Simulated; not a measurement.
# Te3Pd: from a guess to a relaxed structure, part 3 of 3

Aim: relax a trial structure of Te3Pd and see where it ends.

DFT PBE, scalar-relativistic, plane waves, PAW.

### 4 Final relaxation

The end of the coarse run is made exact in the group found at a tolerance of 0.06 Å and reduced to its primitive cell.

input.yaml reads:

```yaml
crystal:
  lattice:
    - [0.0, 3.6534586937, 3.6534586937]
    - [3.6534586937, 0.0, 3.6534586937]
    - [3.6534586937, 3.6534586937, 0.0]
  atoms:
    - { symbol: Te, position: [0.25, 0.25, 0.25] }
    - { symbol: Te, position: [0.75, 0.75, 0.75] }
    - { symbol: Te, position: [0.5, 0.5, 0.5] }
    - { symbol: Pd, position: [0.0, 0.0, 0.0] }
basis:
  ecutwfc: 420
kpoints:
  mp_grid: { grid: [12, 12, 12] }
hamiltonian:
  xc: pbe
scf:
  occupations: { method: gaussian, width: 0.1 }
output:
  forces: true
  stress: true
  eigenvalues: true
relax:
  adjacent_minimum: "off"
  f_tol: 0.01
  max_steps: 80
  cell: { stress_tol: 0.05 }
```

Started as:

```sh
$ dft run input.yaml --threads 1 --pin off --max-ram 2048MiB --backend cpu --events-out ev --progress --plain --runs-dir out
```

Standard output:

```text
Warning: RAYON_NUM_THREADS=1 ignored (pool sized by the plan → 1); use --threads N
Engine: dft, aarch64-unknown-linux-gnu
Pseudopotentials: kind: paw
Pseudopotential: Te, paw, valence charge 16, recommended cutoff 420 eV (normal), Te.paw
Pseudopotential: Pd, paw, valence charge 18, recommended cutoff 420 eV (normal), Pd.paw
Functional definition: PBE
  parameter kappa = 0.804
  parameter beta = 0.06672455060314922
  exchange = pbe_x(kappa = kappa, mu = beta*pi^2/3)
  correlation = pbe_c(beta = beta)
Crystal: 4 atoms, lattice volume = 97.531 Å³
Basis set: ecut = 420 eV, 1917 PW (Γ), exchange–correlation on 72×72×72 points (8 copies of the dense FFT grid, shifted against one another)
Bands: 40, of which v1, the nominal top of the filled ones, is band 33 counted from 1 (32 counted from 0)
Symmetry: 48 space group operations
Space group: Fm-3m (ITA 225), of the structure as read, at distance tolerance 4.6e-5 Å
k-points: 72 of 1728
Non-local potential: Te, projectors of the file, l = 0: 2, l = 1: 2, l = 2: 2, l = 3: 2
Non-local potential: Pd, projectors of the file, l = 0: 2, l = 1: 2, l = 2: 2, l = 3: 1
PAW form: soft (Blöchl's): semilocal exchange-correlation on the pseudo side does not see the compensation charge
PAW one-centre angular grid: Te, 590 points (default); XC on 64 Gauss nodes
PAW one-centre angular grid: Pd, 590 points (default); XC on 64 Gauss nodes
Initial density: superposition of atomic densities (neutral atoms: chi_scale 0, normalization atom), corrected by the library's trained network
Initial wavefunctions: pseudopotential atomic-orbital guess
Functional: x = pbe(κ = 0.804, μ = 0.2195149727645171), c = pbe(β = 0.06672455060314922)
SCF iter   1: F=—  HF=-27911.495995 eV  |F-HF|=—  |Δ(HF+E_count)|=         —  Δρ=4.89e-3  dr2=5.24e-2  ethr=1.77e-3  ⟨swp⟩=8.3  Hψ=12338  notcnv=0
preconditioner: auto → Kerker (q_TF=auto, 2.556 Å⁻¹)  [metal: Δε(μ)=0.028 eV  Ē_g=8.072 eV  σ=0.100 eV  W_gap=0.16  n_scr=26 (ndim 8)  ℏωp=19.9 eV  f_vac=0.000  D(μ)=2.50/eV (n_scr^D=14)]
SCF iter   2: F=—  HF=-27911.490389 eV  |F-HF|=—  |Δ(HF+E_count)|=   5.61e-3  Δρ=2.96e-3  dr2=2.21e-2  ethr=7.94e-5  ⟨swp⟩=1.9  Hψ=3568  notcnv=0
SCF iter   3: F=—  HF=-27911.485977 eV  |F-HF|=—  |Δ(HF+E_count)|=   4.41e-3  Δρ=5.81e-4  dr2=7.46e-4  ethr=3.35e-5  ⟨swp⟩=1.8  Hψ=3024  notcnv=0
SCF iter   4: F=—  HF=-27911.485901 eV  |F-HF|=—  |Δ(HF+E_count)|=   7.67e-5  Δρ=1.97e-4  dr2=1.95e-5  ethr=1.13e-6  ⟨swp⟩=2.0  Hψ=3740  notcnv=0
SCF iter   5: F=—  HF=-27911.485905 eV  |F-HF|=—  |Δ(HF+E_count)|=   4.89e-6  Δρ=3.20e-5  dr2=2.94e-6  ethr=2.96e-8  ⟨swp⟩=2.0  Hψ=3674  notcnv=0
SCF iter   6: F=—  HF=-27911.485905 eV  |F-HF|=—  |Δ(HF+E_count)|=   5.24e-7  Δρ=1.05e-5  dr2=1.71e-7  ethr=4.46e-9  ⟨swp⟩=2.0  Hψ=4798  notcnv=0
SCF iter   7: F=-27911.485905 eV  HF=-27911.485905 eV  |F-HF|=6.69e-9  |Δ(HF+E_count)|=   3.96e-8  Δρ=3.13e-6  dr2=1.38e-8  ethr=1.52e-10  ⟨swp⟩=9.2  Hψ=11878  notcnv=0
SCF 1 converged in 7 iterations: F = -27911.485905 eV  dr2 = 1.38e-8
relax step   1: F+E_penalty+E_count = -27911.48590484 eV  Δ(F+E_penalty+E_count) = +0.000e0 eV  max|allowed force component| = 7.228e-18 eV/Å  Δτ_max = 0.0000 Å  P = +0.316 GPa  Ω = 97.531 Å³  (7 SCF iters, dr2 threshold 1.00e-7 eV, accepted)
Crystal: 4 atoms, lattice volume = 98.286 Å³
Initial density: handed on by an earlier stage of this run
Initial wavefunctions: those handed on with the density
iter 1 solved again at ethr=1.74e-6 eV; its pass at ethr=3.10e-3 eV (dr2=1.15e-3 eV) is discarded
SCF iter   1: F=—  HF=-27911.486169 eV  |F-HF|=—  |Δ(HF+E_count)|=         —  Δρ=8.56e-4  dr2=1.43e-3  ethr=1.74e-6  ⟨swp⟩=2.0  Hψ=13309  notcnv=0
preconditioner: auto → Kerker (q_TF=auto, 2.553 Å⁻¹)  [metal: Δε(μ)=0.025 eV  Ē_g=8.031 eV  σ=0.100 eV  W_gap=0.14  n_scr=26 (ndim 8)  ℏωp=19.8 eV  f_vac=0.000  D(μ)=2.52/eV (n_scr^D=14)]
SCF iter   2: F=—  HF=-27911.486035 eV  |F-HF|=—  |Δ(HF+E_count)|=   1.34e-4  Δρ=3.72e-4  dr2=3.32e-4  ethr=1.74e-6  ⟨swp⟩=1.0  Hψ=2881  notcnv=0
SCF iter   3: F=—  HF=-27911.485992 eV  |F-HF|=—  |Δ(HF+E_count)|=   4.33e-5  Δρ=8.85e-5  dr2=2.13e-5  ethr=5.03e-7  ⟨swp⟩=1.1  Hψ=2888  notcnv=0
SCF iter   4: F=—  HF=-27911.485990 eV  |F-HF|=—  |Δ(HF+E_count)|=   1.48e-6  Δρ=2.33e-5  dr2=5.29e-7  ethr=3.23e-8  ⟨swp⟩=2.0  Hψ=3267  notcnv=0
iter 5 did not close the SCF: its close was put off for the readings that it lacked (scf_convergence_deferred on its scf_iter line)
SCF iter   5: F=-27911.485990 eV  HF=-27911.485990 eV  |F-HF|=5.87e-8  |Δ(HF+E_count)|=   1.13e-7  Δρ=6.68e-6  dr2=7.39e-8  ethr=8.01e-10  ⟨swp⟩=2.0  Hψ=4622  notcnv=0
SCF iter   6: F=-27911.485990 eV  HF=-27911.485990 eV  |F-HF|=9.31e-10  |Δ(HF+E_count)|=   5.61e-9  Δρ=1.46e-6  dr2=2.39e-9  ethr=1.12e-10  ⟨swp⟩=3.8  Hψ=10765  notcnv=0
SCF 2 converged in 6 iterations: F = -27911.485990 eV  dr2 = 2.39e-9
relax step   2: F+E_penalty+E_count = -27911.48599017 eV  Δ(F+E_penalty+E_count) = -8.534e-5 eV  max|allowed force component| = 2.486e-17 eV/Å  Δτ_max = 0.0000 Å  P = -0.207 GPa  Ω = 98.286 Å³  energy of the carried Pulay correction = -1.622e-4 eV  (6 SCF iters, dr2 threshold 2.49e-7 eV, accepted)
Crystal: 4 atoms, lattice volume = 97.986 Å³
iter 1 solved again at ethr=2.86e-7 eV; its pass at ethr=3.10e-3 eV (dr2=1.88e-4 eV) is discarded
SCF iter   1: F=—  HF=-27911.486278 eV  |F-HF|=—  |Δ(HF+E_count)|=         —  Δρ=3.41e-4  dr2=2.23e-4  ethr=2.86e-7  ⟨swp⟩=2.0  Hψ=13198  notcnv=0
preconditioner: auto → Kerker (q_TF=auto, 2.554 Å⁻¹)  [metal: Δε(μ)=0.032 eV  Ē_g=8.041 eV  σ=0.100 eV  W_gap=0.18  n_scr=26 (ndim 8)  ℏωp=19.8 eV  f_vac=0.000  D(μ)=2.51/eV (n_scr^D=14)]
SCF iter   2: F=—  HF=-27911.486261 eV  |F-HF|=—  |Δ(HF+E_count)|=   1.65e-5  Δρ=1.48e-4  dr2=5.18e-5  ethr=2.86e-7  ⟨swp⟩=1.0  Hψ=2881  notcnv=0
SCF iter   3: F=—  HF=-27911.486251 eV  |F-HF|=—  |Δ(HF+E_count)|=   1.04e-5  Δρ=3.55e-5  dr2=3.39e-6  ethr=7.86e-8  ⟨swp⟩=1.1  Hψ=2886  notcnv=0
iter 4 did not close the SCF: its close was put off for the readings that it lacked (scf_convergence_deferred on its scf_iter line)
SCF iter   4: F=-27911.486250 eV  HF=-27911.486250 eV  |F-HF|=4.03e-8  |Δ(HF+E_count)|=   4.18e-7  Δρ=9.15e-6  dr2=8.05e-8  ethr=5.14e-9  ⟨swp⟩=2.0  Hψ=3263  notcnv=0
iter 5 did not close the SCF: its close was put off for the readings that it lacked (scf_convergence_deferred on its scf_iter line)
SCF iter   5: F=-27911.486250 eV  HF=-27911.486250 eV  |F-HF|=8.79e-9  |Δ(HF+E_count)|=   1.73e-8  Δρ=2.60e-6  dr2=1.11e-8  ethr=1.22e-10  ⟨swp⟩=2.0  Hψ=4504  notcnv=0
SCF iter   6: F=-27911.486250 eV  HF=-27911.486250 eV  |F-HF|=1.64e-10  |Δ(HF+E_count)|=  7.82e-10  Δρ=5.73e-7  dr2=3.59e-10  ethr=1.68e-11  ⟨swp⟩=3.0  Hψ=9875  notcnv=0
SCF 3 converged in 6 iterations: F = -27911.486250 eV  dr2 = 3.59e-10
relax step   3: F+E_penalty+E_count = -27911.48625033 eV  Δ(F+E_penalty+E_count) = -2.602e-4 eV  max|allowed force component| = 2.024e-17 eV/Å  Δτ_max = 0.0000 Å  P = -0.002 GPa  Ω = 97.986 Å³  energy of the carried Pulay correction = -9.790e-5 eV  (6 SCF iters, dr2 threshold 1.07e-7 eV, accepted)
Initial wavefunctions: pseudopotential atomic-orbital guess (no wavefunctions were taken with the density)
iter 1 solved again at ethr=2.91e-8 eV; its pass at ethr=3.10e-3 eV (dr2=1.92e-5 eV) is discarded
SCF iter   1: F=—  HF=-27911.486338 eV  |F-HF|=—  |Δ(HF+E_count)|=         —  Δρ=5.30e-6  dr2=4.52e-9  ethr=2.91e-8  ⟨swp⟩=4.4  Hψ=21224  notcnv=0
preconditioner: auto → Kerker (q_TF=auto, 2.554 Å⁻¹)  [metal: Δε(μ)=0.030 eV  Ē_g=8.042 eV  σ=0.100 eV  W_gap=0.17  n_scr=26 (ndim 8)  ℏωp=19.8 eV  f_vac=0.000  D(μ)=2.51/eV (n_scr^D=14)]
SCF iter   2: F=—  HF=-27911.486341 eV  |F-HF|=—  |Δ(HF+E_count)|=   3.44e-6  Δρ=2.73e-6  dr2=1.47e-9  ethr=6.84e-12  ⟨swp⟩=2.8  Hψ=5757  notcnv=0
SCF iter   3: F=—  HF=-27911.486341 eV  |F-HF|=—  |Δ(HF+E_count)|=   1.78e-9  Δρ=5.30e-7  dr2=1.21e-10  ethr=2.23e-12  ⟨swp⟩=2.0  Hψ=5171  notcnv=0
iter 4 did not close the SCF: its close was put off for the readings that it lacked (scf_convergence_deferred on its scf_iter line)
SCF iter   4: F=-27911.486341 eV  HF=-27911.486341 eV  |F-HF|=3.64e-12  |Δ(HF+E_count)|=  4.00e-11  Δρ=7.33e-8  dr2=8.32e-12  ethr=1.00e-12  ⟨swp⟩=1.0  Hψ=2880  notcnv=0
iter 5 did not close the SCF: its close was put off for the readings that it lacked (scf_convergence_deferred on its scf_iter line)
SCF iter   5: F=-27911.486341 eV  HF=-27911.486341 eV  |F-HF|=7.28e-12  |Δ(HF+E_count)|=  3.64e-12  Δρ=2.17e-8  dr2=7.85e-13  ethr=1.00e-12  ⟨swp⟩=1.0  Hψ=2880  notcnv=0
iter 6 did not close the SCF: its close was put off for the readings that it lacked (scf_convergence_deferred on its scf_iter line)
SCF iter   6: F=-27911.486341 eV  HF=-27911.486341 eV  |F-HF|=0.00e0  |Δ(HF+E_count)|=  7.28e-12  Δρ=6.52e-9  dr2=5.45e-14  ethr=1.00e-12  ⟨swp⟩=1.0  Hψ=2880  notcnv=0
iter 7 did not close the SCF: its close was put off for the readings that it lacked (scf_convergence_deferred on its scf_iter line)
SCF iter   7: F=-27911.486341 eV  HF=-27911.486341 eV  |F-HF|=0.00e0  |Δ(HF+E_count)|=  7.28e-12  Δρ=1.65e-9  dr2=5.08e-15  ethr=1.00e-12  ⟨swp⟩=1.0  Hψ=2880  notcnv=0
SCF iter   8: F=-27911.486341 eV  HF=-27911.486341 eV  |F-HF|=7.28e-12  |Δ(HF+E_count)|=  7.28e-12  Δρ=6.01e-10  dr2=2.48e-16  ethr=1.00e-12  ⟨swp⟩=2.0  Hψ=6527  notcnv=0
SCF 4 converged in 8 iterations: F = -27911.486341 eV  dr2 = 2.48e-16
relax step   4: F+E_penalty+E_count = -27911.48634119 eV  Δ(F+E_penalty+E_count) = -9.086e-5 eV  max|allowed force component| = 1.793e-17 eV/Å  Δτ_max = 0.0000 Å  P = -0.003 GPa  Ω = 97.986 Å³  stress off target by 2.60e-3 GPa  SCF on the basis re-selected at this cell (its energy is not comparable with the rows above)  (8 SCF iters)
basis re-selected at this cell: Δ(F+E_penalty+E_count) = -9.086e-5 eV, ΔP = -0.001 GPa vs the last step (what re-selecting the basis moved, of the pressure what is left beyond the Pulay correction that the steps carried, after the strain that the cell walked since its last selection, with what the two solves' SCF thresholds leave and, on support functions, any second-order correction that the steps lacked; it is no measure of the basis error at this ecutwfc). This SCF's stress stands 2.60e-3 GPa from its target on what of the cell is left free (relax.cell.stress_tol is 5.00e-2 GPa) and its largest allowed force component is 1.79e-17 eV/Å (relax.f_tol is 1.00e-2 eV/Å): within both
SCF converged after 8 iterations
Free energy (F): -27911.486341 eV
Harris-Foulkes:  -27911.486341 eV  (|F-HF|=7.28e-12)
Internal energy: -27911.473797 eV  (E = F + TS)
E sigma→0 (E₀):  -27911.480069 eV
Entropy (-TS):   -0.012544 eV (-3.136 meV/atom)
Fermi energy:    13.075941 eV
--- Per-component energies (eV) ---
  E_band       = -854.875365
  E_kinetic    = 1055.951607
  E_local      = -5129.630301  (includes V_loc(G=0)·N_el)
  E_nonlocal   = -712.263412
  E_hartree    = 2961.777302
  E_xc         = -540.882091
  E_vxc        = -523.059399  (∫ρ·V_xc dr)
  E_paw        = -17737.577175  (= ΣΔE_a)
  E_vpaw       = -1469.428081  (= ΣTr[D̂ρ^β])
  E_aug_tail   = -0.000384  (compensation charges beyond the density's cutoff)
  E_ewald      = -7808.849343
  E_smearing   = -0.012544  (= −TS)
  E_closure    = -0.000000  (closes the sum)
  Σ components = -27911.486341   (vs F -27911.486341, Δ=0.00e0)
--- Forces (eV/Å), atoms counted from 1 ---
  atom   1  Te    -0.00000000    -0.00000000    -0.00000000
  atom   2  Te     0.00000000     0.00000000     0.00000000
  atom   3  Te     0.00000000    -0.00000000     0.00000000
  atom   4  Pd     0.00000000     0.00000000     0.00000000
  max |Σ_I F_I| component: 1.16e-17 eV/Å
--- Stress (GPa, compression-positive) ---
       -0.002599      -0.000000      -0.000000
       -0.000000      -0.002599      -0.000000
       -0.000000      -0.000000      -0.002599
  P = ⅓ Tr σ = -0.0026 GPa (-0.026 kbar)
--- Band table (eV; the first three rows and the last of 72) ---
  k-point 0: bands = ["-70.5855", "-36.3503", "-36.3503", "-36.3503", "-24.7103", "-24.7103", "-24.7103", "-24.7082", "-24.7082", "-24.3052", "-24.3052", "-24.2968", "-24.2968", "-24.2968", "-24.2891", "-24.2891", "-24.2891", "-24.2872", "-24.2872", "-1.1380", "2.9818", "4.0499", "8.6260", "8.6260", "8.6260", "9.4095", "9.4095", "9.4095", "10.8939", "10.8939", "12.4653", "12.4653", "12.4653", "12.8583", "12.8583", "12.8583", "15.2667", "17.5882", "17.5882", "20.9245"]
  k-point 1: bands = ["-70.5855", "-36.3503", "-36.3503", "-36.3503", "-24.7103", "-24.7103", "-24.7102", "-24.7082", "-24.7082", "-24.3049", "-24.3049", "-24.2966", "-24.2966", "-24.2966", "-24.2894", "-24.2892", "-24.2892", "-24.2875", "-24.2875", "-1.0888", "2.9186", "3.9487", "8.4646", "8.5596", "8.5596", "9.4428", "9.4428", "9.8760", "10.9757", "10.9757", "11.9231", "12.2659", "12.2659", "13.0291", "13.0291", "13.1731", "15.6483", "17.7299", "17.7299", "20.4173"]
  k-point 2: bands = ["-70.5855", "-36.3503", "-36.3503", "-36.3503", "-24.7104", "-24.7104", "-24.7101", "-24.7081", "-24.7081", "-24.3040", "-24.3040", "-24.2962", "-24.2962", "-24.2960", "-24.2901", "-24.2895", "-24.2895", "-24.2884", "-24.2884", "-0.9430", "2.7280", "3.6865", "8.4046", "8.4046", "8.4337", "9.5287", "9.5287", "10.7129", "11.1784", "11.1784", "11.2546", "11.9174", "11.9174", "13.3248", "13.3248", "13.4205", "16.4937", "18.1130", "18.1130", "19.4533"]
  k-point 71: bands = ["-70.5855", "-36.3503", "-36.3503", "-36.3503", "-24.7111", "-24.7101", "-24.7101", "-24.7078", "-24.7076", "-24.3016", "-24.3016", "-24.2956", "-24.2953", "-24.2923", "-24.2923", "-24.2921", "-24.2913", "-24.2913", "-24.2894", "1.0228", "1.4709", "1.4709", "6.5880", "8.8031", "8.8031", "10.0022", "10.5795", "10.8797", "11.2683", "11.3289", "11.3289", "12.6591", "13.0564", "14.0532", "14.3024", "14.3024", "17.2014", "18.8577", "18.8901", "18.8901"]
--- Relaxed structure (3 steps of the walk, 3 accepted, 1 SCFs on fresh bases) ---
  F+E_penalty+E_count = -27911.48634119 eV   max|allowed force component| = 1.793e-17 eV/Å   (the final SCF, on the basis selected at the relaxed cell)
  cell:  # Å, volume = 97.9861 Å³
    - [-1.7196880611022619e-34, 3.6591329171634994, 3.6591329171634994]
    - [3.6591329171634994, -1.405208068446987e-34, 3.6591329171634994]
    - [3.6591329171634994, 3.6591329171634994, -7.563442861329385e-36]
  atoms:
    - { symbol: Te, position: [0.25, 0.25, 0.25] }
    - { symbol: Te, position: [0.7500000000000001, 0.7500000000000001, 0.7500000000000001] }
    - { symbol: Te, position: [0.5, 0.5, 0.5] }
    - { symbol: Pd, position: [5.3538927459101664e-36, -1.4826164527135846e-35, -1.0295947588288781e-35] }
```

Wall time 67 s (1 thread of Arm Neoverse V1, shared host); peak memory 0.5 GiB.

Step by step:

```csv
step,E - E(step 1) (eV/cell),largest force component (eV/Å),pressure (GPa),volume (Å³)
1,0.0000,0.0000,0.32,97.53
2,-0.0001,0.0000,-0.21,98.29
3,-0.0003,0.0000,0.00,97.99
4,-0.0004,0.0000,0.00,97.99
```

Step 1 is the start. Step 4 repeats the geometry before it on a plane-wave basis chosen anew for that cell, so its energy need not be comparable with the rows above.

Lengths and angles in the start's conventional setting:

|  | before | after | change |
| --- | --- | --- | --- |
| a (Å) | 7.307 | 7.318 | +0.2 % |
| b (Å) | 7.307 | 7.318 | +0.2 % |
| c (Å) | 7.307 | 7.318 | +0.2 % |
| volume (Å³/atom) | 24.38 | 24.50 | +0.5 % |
| shortest distance (Å) | 3.164 | 3.169 | +0.2 % |
| space group (0.01 Å) | Fm-3m | Fm-3m | same |

Forces and stress were held to the start's 48 operations: a distortion of lower symmetry was not tested.

### 5 What came out

The summary covers parts 1 to 3. Changes of volume or cell count from the first structure of part 1.

| quantity | value |
| --- | --- |
| symmetry at the end (tolerance 0.05 Å) | space group Fm-3m (No. 225) |
| conventional cell | a = 7.318 Å, b = 7.318 Å, c = 7.318 Å, α = 90.00°, β = 90.00°, γ = 90.00° |
| volume | 24.50 Å³/atom |
| energy over the elements | +0.31 eV/atom |
| gap on the mesh | none (metal) |

In words: The space group Fm-3m (No. 225) is kept, and the volume per atom shrinks by 31.8 % from the first guess. The formation energy is positive, so the separate elements lie lower. No finished test with a distortion of lower symmetry is shown, so the end may be a saddle point. The runs treat Te without spin-orbit coupling.
